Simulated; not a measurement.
# NiH2: a trial structure relaxed, part 2 of 4

Where does NiH2 go from the start given, MgGa2 type (P6_3/mmc, No. 194)?

DFT PBE, scalar-relativistic, plane waves, PAW. Earlier steps stand in the parts before.

### 3 A loose first relaxation

Contents of input.yaml:

```yaml
crystal:
  lattice:
    - [3.1966669687, 0.0, 0.0]
    - [-1.5983334844, 2.7683948024, 0.0]
    - [0.0, 0.0, 5.1391031675]
  atoms:
    - { symbol: Ni, position: [0.0, 0.0, 0.25] }
    - { symbol: Ni, position: [0.0, 0.0, 0.75] }
    - { symbol: H, position: [0.3333333333, 0.6666666667, 0.45] }
    - { symbol: H, position: [0.6666666667, 0.3333333333, 0.95] }
    - { symbol: H, position: [0.3333333333, 0.6666666667, 0.05] }
    - { symbol: H, position: [0.6666666667, 0.3333333333, 0.55] }
basis:
  ecutwfc: 420
kpoints:
  mp_grid: { grid: [6, 6, 4] }
hamiltonian:
  xc: pbe
scf:
  occupations: { method: gaussian, width: 0.1 }
  lower_state_search: "off"
output:
  forces: true
  stress: true
  eigenvalues: true
relax:
  adjacent_minimum: "off"
  f_tol: 0.04
  max_steps: 70
  cell: { stress_tol: 0.4 }
```

Launch:

```
> dft run input.yaml --threads 1 --pin off --max-ram 2560MiB --backend cpu --events-out ev --progress --plain --runs-dir out
```

Standard output:

```text
Warning: RAYON_NUM_THREADS=1 ignored (pool sized by the plan → 1); use --threads N
Engine: dft, aarch64-unknown-linux-gnu
Pseudopotentials: kind: paw
Pseudopotential: Ni, paw, valence charge 18, recommended cutoff 420 eV (normal), Ni.paw
Pseudopotential: H, paw, valence charge 1, recommended cutoff 420 eV (normal), H.paw
Functional definition: PBE
  parameter kappa = 0.804
  parameter beta = 0.06672455060314922
  exchange = pbe_x(kappa = kappa, mu = beta*pi^2/3)
  correlation = pbe_c(beta = beta)
Crystal: 6 atoms, lattice volume = 45.479 Å³
Basis set: ecut = 420 eV, 905 PW (Γ), exchange–correlation on 48×48×72 points (8 copies of the dense FFT grid, shifted against one another)
Bands: 26, of which v1, the nominal top of the filled ones, is band 20 counted from 1 (19 counted from 0)
Symmetry: 24 space group operations
Space group: P63/mmc (ITA 194), of the structure as read, at distance tolerance 3.6e-5 Å
k-points: 21 of 144
Non-local potential: Ni, projectors of the file, l = 0: 3, l = 1: 2, l = 2: 3, l = 3: 1
Non-local potential: H, projectors of the file, l = 0: 2, l = 1: 1
PAW form: soft (Blöchl's): semilocal exchange-correlation on the pseudo side does not see the compensation charge
PAW one-centre angular grid: Ni, 590 points (default); XC on 64 Gauss nodes
PAW one-centre angular grid: H, 110 points (default); XC on 64 Gauss nodes
Initial density: superposition of atomic densities (neutral atoms: chi_scale 0, normalization atom), corrected by the library's trained network
Initial wavefunctions: pseudopotential atomic-orbital guess
Functional: x = pbe(κ = 0.804, μ = 0.2195149727645171), c = pbe(β = 0.06672455060314922)
SCF iter   1: F=—  HF=-11738.550255 eV  |F-HF|=—  |Δ(HF+E_count)|=         —  Δρ=1.10e-2  dr2=4.34e-2  ethr=1.77e-3  ⟨swp⟩=4.6  Hψ=1969  notcnv=0  defer=1
preconditioner: auto → Kerker (q_TF=auto, 2.671 Å⁻¹)  [metal: Δε(μ)=0.085 eV  Ē_g=6.771 eV  σ=0.100 eV  W_gap=0.45  n_scr=22 (ndim 8)  ℏωp=27.0 eV  f_vac=0.000  D(μ)=1.63/eV (n_scr^D=10)]
SCF iter   2: F=—  HF=-11738.547088 eV  |F-HF|=—  |Δ(HF+E_count)|=   3.17e-3  Δρ=4.16e-3  dr2=8.70e-3  ethr=1.08e-4  ⟨swp⟩=1.4  Hψ=724  notcnv=0  defer=1
SCF iter   3: F=—  HF=-11738.546086 eV  |F-HF|=—  |Δ(HF+E_count)|=   1.00e-3  Δρ=1.34e-3  dr2=1.06e-3  ethr=2.17e-5  ⟨swp⟩=1.0  Hψ=514  notcnv=0  defer=1
SCF iter   4: F=—  HF=-11738.545957 eV  |F-HF|=—  |Δ(HF+E_count)|=   1.29e-4  Δρ=3.92e-4  dr2=4.86e-5  ethr=2.65e-6  ⟨swp⟩=2.1  Hψ=699  notcnv=0  defer=1
SCF iter   5: F=—  HF=-11738.545961 eV  |F-HF|=—  |Δ(HF+E_count)|=   4.08e-6  Δρ=1.18e-4  dr2=4.93e-6  ethr=1.22e-7  ⟨swp⟩=2.2  Hψ=742  notcnv=0  defer=1
SCF iter   6: F=—  HF=-11738.545960 eV  |F-HF|=—  |Δ(HF+E_count)|=   9.75e-7  Δρ=3.40e-5  dr2=4.87e-7  ethr=1.23e-8  ⟨swp⟩=1.9  Hψ=696  notcnv=0  defer=1
SCF iter   7: F=-11738.545960 eV  HF=-11738.545960 eV  |F-HF|=1.63e-8  |Δ(HF+E_count)|=   4.61e-8  Δρ=1.14e-5  dr2=6.58e-8  ethr=2.50e-10  ⟨swp⟩=6.8  Hψ=2282  notcnv=0
SCF 1 converged in 7 iterations: F = -11738.545960 eV  dr2 = 6.58e-8
relax step   1: F+E_penalty+E_count = -11738.54596011 eV  Δ(F+E_penalty+E_count) = +0.000e0 eV  max|allowed force component| = 3.573e-1 eV/Å  Δτ_max = 0.0000 Å  P = -26.640 GPa  Ω = 45.479 Å³  (7 SCF iters, dr2 threshold 1.00e-7 eV, accepted)
[... from here on, the SCF cycles and remarks between the steps are left out ...]
relax step   2: F+E_penalty+E_count = -11739.48114406 eV  Δ(F+E_penalty+E_count) = -9.352e-1 eV  max|allowed force component| = 3.664e-1 eV/Å  Δτ_max = 0.0206 Å  P = -22.312 GPa  Ω = 40.293 Å³  energy of the carried Pulay correction = +5.510e-3 eV  (6 SCF iters, dr2 threshold 6.00e-7 eV, accepted)
relax step   3: F+E_penalty+E_count = -11740.17989555 eV  Δ(F+E_penalty+E_count) = -6.988e-1 eV  max|allowed force component| = 3.649e-1 eV/Å  Δτ_max = 0.0358 Å  P = -13.572 GPa  Ω = 35.872 Å³  energy of the carried Pulay correction = +1.076e-2 eV  (6 SCF iters, dr2 threshold 6.00e-7 eV, accepted)
relax step   4: F+E_penalty+E_count = -11740.60848402 eV  Δ(F+E_penalty+E_count) = -4.286e-1 eV  max|allowed force component| = 3.753e-1 eV/Å  Δτ_max = 0.0729 Å  P = +1.423 GPa  Ω = 32.370 Å³  energy of the carried Pulay correction = +1.535e-2 eV  (8 SCF iters, dr2 threshold 6.00e-7 eV, accepted)
relax step   5: F+E_penalty+E_count = -11740.98037560 eV  Δ(F+E_penalty+E_count) = -3.719e-1 eV  max|allowed force component| = 3.500e-1 eV/Å  Δτ_max = 0.0918 Å  P = +5.835 GPa  Ω = 32.347 Å³  energy of the carried Pulay correction = +1.538e-2 eV  (6 SCF iters, dr2 threshold 6.00e-7 eV, accepted)
relax step   6: F+E_penalty+E_count = -11741.21255451 eV  Δ(F+E_penalty+E_count) = -2.322e-1 eV  max|allowed force component| = 1.092e-1 eV/Å  Δτ_max = 0.0904 Å  P = +13.123 GPa  Ω = 32.381 Å³  energy of the carried Pulay correction = +1.534e-2 eV  (6 SCF iters, dr2 threshold 6.00e-7 eV, accepted)
relax step   7: F+E_penalty+E_count = -11741.39952677 eV  Δ(F+E_penalty+E_count) = -1.870e-1 eV  max|allowed force component| = 6.009e-2 eV/Å  Δτ_max = 0.0160 Å  P = +4.508 GPa  Ω = 34.294 Å³  energy of the carried Pulay correction = +1.278e-2 eV  (6 SCF iters, dr2 threshold 6.00e-7 eV, accepted)
relax step   8: F+E_penalty+E_count = -11741.52355102 eV  Δ(F+E_penalty+E_count) = -1.240e-1 eV  max|allowed force component| = 2.421e-2 eV/Å  Δτ_max = 0.0068 Å  P = +4.241 GPa  Ω = 34.678 Å³  energy of the carried Pulay correction = +1.228e-2 eV  (6 SCF iters, dr2 threshold 6.00e-7 eV, accepted)
relax step   9: F+E_penalty+E_count = -11741.59975413 eV  Δ(F+E_penalty+E_count) = -7.620e-2 eV  max|allowed force component| = 3.176e-2 eV/Å  Δτ_max = 0.0081 Å  P = +2.078 GPa  Ω = 35.461 Å³  energy of the carried Pulay correction = +1.128e-2 eV  (6 SCF iters, dr2 threshold 6.00e-7 eV, accepted)
relax step  10: F+E_penalty+E_count = -11741.61510641 eV  Δ(F+E_penalty+E_count) = -1.535e-2 eV  max|allowed force component| = 6.957e-3 eV/Å  Δτ_max = 0.0108 Å  P = -0.439 GPa  Ω = 36.142 Å³  energy of the carried Pulay correction = +1.043e-2 eV  (6 SCF iters, dr2 threshold 6.00e-7 eV, accepted)
relax step  11: F+E_penalty+E_count = -11741.61591499 eV  Δ(F+E_penalty+E_count) = -8.086e-4 eV  max|allowed force component| = 2.257e-3 eV/Å  Δτ_max = 0.0016 Å  P = -0.027 GPa  Ω = 36.042 Å³  energy of the carried Pulay correction = +1.055e-2 eV  (6 SCF iters, dr2 threshold 6.00e-7 eV, accepted)
relax step  12: F+E_penalty+E_count = -11741.75232941 eV  Δ(F+E_penalty+E_count) = -1.364e-1 eV  max|allowed force component| = 8.971e-3 eV/Å  Δτ_max = 0.0000 Å  P = +4.518 GPa  Ω = 36.042 Å³  stress off target by 1.34e1 GPa  SCF on the basis re-selected at this cell (its energy is not comparable with the rows above)  (6 SCF iters)
relax step  13: F+E_penalty+E_count = -11741.85709753 eV  Δ(F+E_penalty+E_count) = -1.048e-1 eV  max|allowed force component| = 6.233e-2 eV/Å  Δτ_max = 0.0059 Å  P = +3.685 GPa  Ω = 36.911 Å³  energy of the carried Pulay correction = -1.410e-3 eV  (6 SCF iters, dr2 threshold 6.00e-7 eV, accepted)
relax step  14: F+E_penalty+E_count = -11741.92973069 eV  Δ(F+E_penalty+E_count) = -7.263e-2 eV  max|allowed force component| = 3.635e-3 eV/Å  Δτ_max = 0.0288 Å  P = +1.230 GPa  Ω = 38.560 Å³  energy of the carried Pulay correction = -4.037e-3 eV  (6 SCF iters, dr2 threshold 6.00e-7 eV, accepted)
relax step  15: F+E_penalty+E_count = -11741.97694452 eV  Δ(F+E_penalty+E_count) = -4.721e-2 eV  max|allowed force component| = 5.720e-2 eV/Å  Δτ_max = 0.0206 Å  P = +2.183 GPa  Ω = 39.426 Å³  energy of the carried Pulay correction = -5.346e-3 eV  (6 SCF iters, dr2 threshold 6.00e-7 eV, accepted)
relax step  16: F+E_penalty+E_count = -11742.00109196 eV  Δ(F+E_penalty+E_count) = -2.415e-2 eV  max|allowed force component| = 4.021e-2 eV/Å  Δτ_max = 0.0147 Å  P = +0.438 GPa  Ω = 40.690 Å³  energy of the carried Pulay correction = -7.224e-3 eV  (6 SCF iters, dr2 threshold 6.00e-7 eV, accepted)
relax step  17: F+E_penalty+E_count = -11742.00242544 eV  Δ(F+E_penalty+E_count) = -1.333e-3 eV  max|allowed force component| = 3.278e-2 eV/Å  Δτ_max = 0.0009 Å  P = -0.656 GPa  Ω = 41.258 Å³  energy of the carried Pulay correction = -8.036e-3 eV  (6 SCF iters, dr2 threshold 6.00e-7 eV, accepted)
relax step  18: F+E_penalty+E_count = -11742.00443852 eV  Δ(F+E_penalty+E_count) = -2.013e-3 eV  max|allowed force component| = 6.044e-6 eV/Å  Δτ_max = 0.0009 Å  P = +0.033 GPa  Ω = 40.959 Å³  energy of the carried Pulay correction = -7.607e-3 eV  (5 SCF iters, dr2 threshold 6.00e-7 eV, accepted)
relax step  19: F+E_penalty+E_count = -11742.05772128 eV  Δ(F+E_penalty+E_count) = -5.328e-2 eV  max|allowed force component| = 6.087e-3 eV/Å  Δτ_max = 0.0000 Å  P = +1.910 GPa  Ω = 40.959 Å³  stress off target by 4.86e0 GPa  SCF on the basis re-selected at this cell (its energy is not comparable with the rows above)  (8 SCF iters)
relax step  20: F+E_penalty+E_count = -11742.09272095 eV  Δ(F+E_penalty+E_count) = -3.500e-2 eV  max|allowed force component| = 1.945e-2 eV/Å  Δτ_max = 0.0188 Å  P = +1.747 GPa  Ω = 42.200 Å³  energy of the carried Pulay correction = -1.960e-3 eV  (5 SCF iters, dr2 threshold 6.00e-7 eV, accepted)
relax step  21: F+E_penalty+E_count = -11742.11994735 eV  Δ(F+E_penalty+E_count) = -2.723e-2 eV  max|allowed force component| = 1.522e-2 eV/Å  Δτ_max = 0.0136 Å  P = +1.090 GPa  Ω = 43.476 Å³  energy of the carried Pulay correction = -4.468e-3 eV  (5 SCF iters, dr2 threshold 6.00e-7 eV, accepted)
relax step  22: F+E_penalty+E_count = -11742.13720450 eV  Δ(F+E_penalty+E_count) = -1.726e-2 eV  max|allowed force component| = 1.352e-2 eV/Å  Δτ_max = 0.0184 Å  P = +0.590 GPa  Ω = 44.892 Å³  energy of the carried Pulay correction = -7.944e-3 eV  (6 SCF iters, dr2 threshold 6.00e-7 eV, accepted)
relax step  23: F+E_penalty+E_count = -11742.14047819 eV  Δ(F+E_penalty+E_count) = -3.274e-3 eV  max|allowed force component| = 1.897e-2 eV/Å  Δτ_max = 0.0166 Å  P = +0.082 GPa  Ω = 46.066 Å³  energy of the carried Pulay correction = -1.147e-2 eV  (6 SCF iters, dr2 threshold 6.00e-7 eV, accepted)
relax step  24: F+E_penalty+E_count = -11742.14025285 eV  Δ(F+E_penalty+E_count) = +2.253e-4 eV  max|allowed force component| = 3.481e-3 eV/Å  Δτ_max = 0.0021 Å  P = +0.088 GPa  Ω = 46.335 Å³  energy of the carried Pulay correction = -1.232e-2 eV  (5 SCF iters, dr2 threshold 6.00e-7 eV, accepted)
relax step  25: F+E_penalty+E_count = -11742.16751673 eV  Δ(F+E_penalty+E_count) = -2.726e-2 eV  max|allowed force component| = 6.872e-3 eV/Å  Δτ_max = 0.0000 Å  P = +0.650 GPa  Ω = 46.335 Å³  stress off target by 1.57e0 GPa  SCF on the basis re-selected at this cell (its energy is not comparable with the rows above)  (7 SCF iters)
relax step  26: F+E_penalty+E_count = -11742.17724084 eV  Δ(F+E_penalty+E_count) = -9.724e-3 eV  max|allowed force component| = 4.178e-3 eV/Å  Δτ_max = 0.0169 Å  P = +0.317 GPa  Ω = 47.781 Å³  energy of the carried Pulay correction = -2.008e-3 eV  (6 SCF iters, dr2 threshold 6.00e-7 eV, accepted)
relax step  27: F+E_penalty+E_count = -11742.18323267 eV  Δ(F+E_penalty+E_count) = -5.992e-3 eV  max|allowed force component| = 6.785e-3 eV/Å  Δτ_max = 0.0146 Å  P = +0.308 GPa  Ω = 49.097 Å³  energy of the carried Pulay correction = -4.251e-3 eV  (6 SCF iters, dr2 threshold 6.00e-7 eV, accepted)
relax step  28: F+E_penalty+E_count = -11742.18465683 eV  Δ(F+E_penalty+E_count) = -1.424e-3 eV  max|allowed force component| = 6.537e-3 eV/Å  Δτ_max = 0.0138 Å  P = +0.116 GPa  Ω = 50.459 Å³  energy of the carried Pulay correction = -7.086e-3 eV  (6 SCF iters, dr2 threshold 6.00e-7 eV, accepted)
relax step  29: F+E_penalty+E_count = -11742.18359466 eV  Δ(F+E_penalty+E_count) = +1.062e-3 eV  max|allowed force component| = 1.638e-4 eV/Å  Δτ_max = 0.0054 Å  P = -0.021 GPa  Ω = 51.055 Å³  energy of the carried Pulay correction = -8.504e-3 eV  (7 SCF iters, accepted)
relax step  30: F+E_penalty+E_count = -11742.19599063 eV  Δ(F+E_penalty+E_count) = -1.240e-2 eV  max|allowed force component| = 2.240e-3 eV/Å  Δτ_max = 0.0000 Å  P = +0.100 GPa  Ω = 51.055 Å³  stress off target by 4.96e-1 GPa  SCF on the basis re-selected at this cell (its energy is not comparable with the rows above)  (7 SCF iters)
relax step  31: F+E_penalty+E_count = -11742.19787797 eV  Δ(F+E_penalty+E_count) = -1.887e-3 eV  max|allowed force component| = 5.081e-3 eV/Å  Δτ_max = 0.0115 Å  P = +0.182 GPa  Ω = 52.196 Å³  energy of the carried Pulay correction = -1.384e-3 eV  (6 SCF iters, dr2 threshold 6.00e-7 eV, accepted)
relax step  32: F+E_penalty+E_count = -11742.19841114 eV  Δ(F+E_penalty+E_count) = -5.332e-4 eV  max|allowed force component| = 4.547e-3 eV/Å  Δτ_max = 0.0122 Å  P = +0.134 GPa  Ω = 53.547 Å³  energy of the carried Pulay correction = -3.348e-3 eV  (7 SCF iters, dr2 threshold 4.80e-7 eV, accepted)
relax step  33: F+E_penalty+E_count = -11742.19674292 eV  Δ(F+E_penalty+E_count) = +1.668e-3 eV  max|allowed force component| = 7.613e-3 eV/Å  Δτ_max = 0.0119 Å  P = +0.049 GPa  Ω = 54.916 Å³  energy of the carried Pulay correction = -5.745e-3 eV  (8 SCF iters, accepted)
relax step  34: F+E_penalty+E_count = -11742.19730503 eV  Δ(F+E_penalty+E_count) = -5.621e-4 eV  max|allowed force component| = 2.433e-3 eV/Å  Δτ_max = 0.0030 Å  P = -0.002 GPa  Ω = 54.642 Å³  energy of the carried Pulay correction = -5.230e-3 eV  (7 SCF iters, accepted)
relax step  35: F+E_penalty+E_count = -11742.20364197 eV  Δ(F+E_penalty+E_count) = -6.337e-3 eV  max|allowed force component| = 3.500e-3 eV/Å  Δτ_max = 0.0000 Å  P = +0.006 GPa  Ω = 54.642 Å³  stress off target by 1.64e-1 GPa  SCF on the basis re-selected at this cell (its energy is not comparable with the rows above)  (7 SCF iters)
basis re-selected at this cell: Δ(F+E_penalty+E_count) = -6.337e-3 eV, ΔP = +0.008 GPa vs the last step (what re-selecting the basis moved, of the pressure what is left beyond the Pulay correction that the steps carried, after the strain that the cell walked since its last selection, with what the two solves' SCF thresholds leave and, on support functions, any second-order correction that the steps lacked; it is no measure of the basis error at this ecutwfc). The dense FFT grid was sized anew with the basis: this SCF ran on 18×18×72 points, the steps before it on 18×18×64, so part of this shift can come from that change (see relax.cell in the input reference). This SCF's stress stands 1.64e-1 GPa from its target on what of the cell is left free (relax.cell.stress_tol is 4.00e-1 GPa) and its largest allowed force component is 3.50e-3 eV/Å (relax.f_tol is 4.00e-2 eV/Å): within both
SCF converged after 7 iterations
Free energy (F): -11742.203642 eV
Harris-Foulkes:  -11742.203642 eV  (|F-HF|=6.29e-10)
Internal energy: -11742.167777 eV  (E = F + TS)
E sigma→0 (E₀):  -11742.185710 eV
Entropy (-TS):   -0.035865 eV (-5.977 meV/atom)
Fermi energy:    6.086162 eV
--- Per-component energies (eV) ---
  E_band       = -1015.136600
  E_kinetic    = 619.130450
  E_local      = -12167.800577  (includes V_loc(G=0)·N_el)
  E_nonlocal   = 1278.679071
  E_hartree    = 5288.006690
  E_xc         = -205.148900
  E_vxc        = -264.715587  (∫ρ·V_xc dr)
  E_paw        = -3263.309355  (= ΣΔE_a)
  E_vpaw       = -1056.444456  (= ΣTr[D̂ρ^β])
  E_aug_tail   = -0.003167  (compensation charges beyond the density's cutoff)
  E_ewald      = -3291.721990
  E_smearing   = -0.035865  (= −TS)
  E_closure    = 0.000000  (closes the sum)
  Σ components = -11742.203642   (vs F -11742.203642, Δ=0.00e0)
--- Forces (eV/Å), atoms counted from 1 ---
  atom   1  Ni    -0.00000000     0.00000000     0.00000000
  atom   2  Ni     0.00000000    -0.00000000     0.00000000
  atom   3  H      0.00000000    -0.00000000    -0.00350000
  atom   4  H     -0.00000000     0.00000000    -0.00350000
  atom   5  H      0.00000000    -0.00000000     0.00350000
  atom   6  H     -0.00000000     0.00000000     0.00350000
  max |Σ_I F_I| component: 2.21e-16 eV/Å
--- Stress (GPa, compression-positive) ---
       -0.072817      -0.000000       0.000000
       -0.000000      -0.072817       0.000000
        0.000000       0.000000       0.163927
  P = ⅓ Tr σ = 0.0061 GPa (0.061 kbar)
--- Band table (eV; the first three rows and the last of 21) ---
  k-point 0: bands = ["-97.3442", "-97.3441", "-57.6934", "-57.6934", "-57.6871", "-57.6871", "-57.6871", "-57.6871", "-4.3779", "-4.2510", "0.5631", "1.2137", "3.0986", "3.3614", "3.7893", "3.7893", "3.7894", "3.7894", "4.9344", "4.9344", "4.9348", "4.9348", "10.3748", "12.7951", "15.8607", "20.5840"]
[... 3 lines left out ...]
--- Relaxed structure (30 steps of the walk, 30 accepted, 5 SCFs on fresh bases) ---
  F+E_penalty+E_count = -11742.20364197 eV   max|allowed force component| = 3.500e-3 eV/Å   (the final SCF, on the basis selected at the relaxed cell)
  cell:  # Å, volume = 54.6418 Å³
    - [2.4970879169934745, 2.2549894287855666e-11, 0.0]
    - [-1.248543958516266, 2.1625415715882417, 0.0]
    - [0.0, 0.0, 10.118750245140024]
  atoms:
    - { symbol: Ni, position: [1.5291445213537708e-31, 2.0496381386234864e-31, 0.24999999999999997] }
    - { symbol: Ni, position: [-1.029214036255816e-31, -2.162153063146058e-31, 0.7499999999999999] }
    - { symbol: H, position: [0.33333333333333337, 0.6666666666666667, 0.3408724971890852] }
    - { symbol: H, position: [0.6666666666666667, 0.3333333333333333, 0.8408724971890852] }
    - { symbol: H, position: [0.33333333333333337, 0.6666666666666667, 0.15912750281091467] }
    - { symbol: H, position: [0.6666666666666667, 0.3333333333333333, 0.6591275028109147] }
```

Run time: 49 s. Hardware: 1 thread of Arm Neoverse V2, shared host; peak memory 0.32 GiB.

Step by step:

| step | energy from step 1 (eV/cell) | largest force component (eV/Å) | pressure (GPa) | volume (Å³) |
| --- | --- | --- | --- | --- |
| 1 | 0.0000 | 0.3573 | -26.64 | 45.48 |
| 2 | -0.9352 | 0.3664 | -22.31 | 40.29 |
| 3 | -1.6339 | 0.3649 | -13.57 | 35.87 |
| 4 | -2.0625 | 0.3753 | 1.42 | 32.37 |
| 5 | -2.4344 | 0.3500 | 5.83 | 32.35 |
| 6 | -2.6666 | 0.1092 | 13.12 | 32.38 |
| 7 | -2.8536 | 0.0601 | 4.51 | 34.29 |
| 8 | -2.9776 | 0.0242 | 4.24 | 34.68 |
| 9 | -3.0538 | 0.0318 | 2.08 | 35.46 |
| 10 | -3.0691 | 0.0070 | -0.44 | 36.14 |
| 11 | -3.0700 | 0.0023 | -0.03 | 36.04 |
| 12 | -3.2064 | 0.0090 | 4.52 | 36.04 |
| 13 | -3.3111 | 0.0623 | 3.68 | 36.91 |
| 14 | -3.3838 | 0.0036 | 1.23 | 38.56 |
| 15 | -3.4310 | 0.0572 | 2.18 | 39.43 |
| 16 | -3.4551 | 0.0402 | 0.44 | 40.69 |
| 17 | -3.4565 | 0.0328 | -0.66 | 41.26 |
| 18 | -3.4585 | 0.0000 | 0.03 | 40.96 |
| 19 | -3.5118 | 0.0061 | 1.91 | 40.96 |
| 20 | -3.5468 | 0.0195 | 1.75 | 42.20 |
| 21 | -3.5740 | 0.0152 | 1.09 | 43.48 |
| 22 | -3.5912 | 0.0135 | 0.59 | 44.89 |
| 23 | -3.5945 | 0.0190 | 0.08 | 46.07 |
| 24 | -3.5943 | 0.0035 | 0.09 | 46.34 |
| 25 | -3.6216 | 0.0069 | 0.65 | 46.34 |
| 26 | -3.6313 | 0.0042 | 0.32 | 47.78 |
| 27 | -3.6373 | 0.0068 | 0.31 | 49.10 |
| 28 | -3.6387 | 0.0065 | 0.12 | 50.46 |
| 29 | -3.6376 | 0.0002 | -0.02 | 51.05 |
| 30 | -3.6500 | 0.0022 | 0.10 | 51.05 |
| 31 | -3.6519 | 0.0051 | 0.18 | 52.20 |
| 32 | -3.6525 | 0.0045 | 0.13 | 53.55 |
| 33 | -3.6508 | 0.0076 | 0.05 | 54.92 |
| 34 | -3.6513 | 0.0024 | 0.00 | 54.64 |
| 35 | -3.6577 | 0.0035 | 0.01 | 54.64 |

Step 1 is the start. Steps 12, 19, 25, 30, 35 each repeat the geometry before them on a plane-wave basis chosen anew, so the energy can jump there without any move. The walk judges its steps with a correction for the finite basis (Pulay term) that this column leaves out, so accepted steps can climb here and lower ones be refused.

|  | before | after | change |
| --- | --- | --- | --- |
| a (Å) | 3.197 | 2.497 | -21.9 % |
| b (Å) | 3.197 | 2.497 | -21.9 % |
| c (Å) | 5.139 | 10.119 | +96.9 % |
| volume (Å³/atom) | 7.58 | 9.11 | +20.1 % |
| shortest distance (Å) | 1.916 | 1.710 | -10.7 % |
| space group (0.01 Å) | P6_3/mmc | P6_3/mmc | same |

The end holds layers, chains or molecules that no bond joins, and this functional has no dispersion term, so the space between them comes out too large.

The run keeps the 24 symmetry operations of the start, so it could not have lowered the symmetry.

(Part 2 of 4 ends here.)
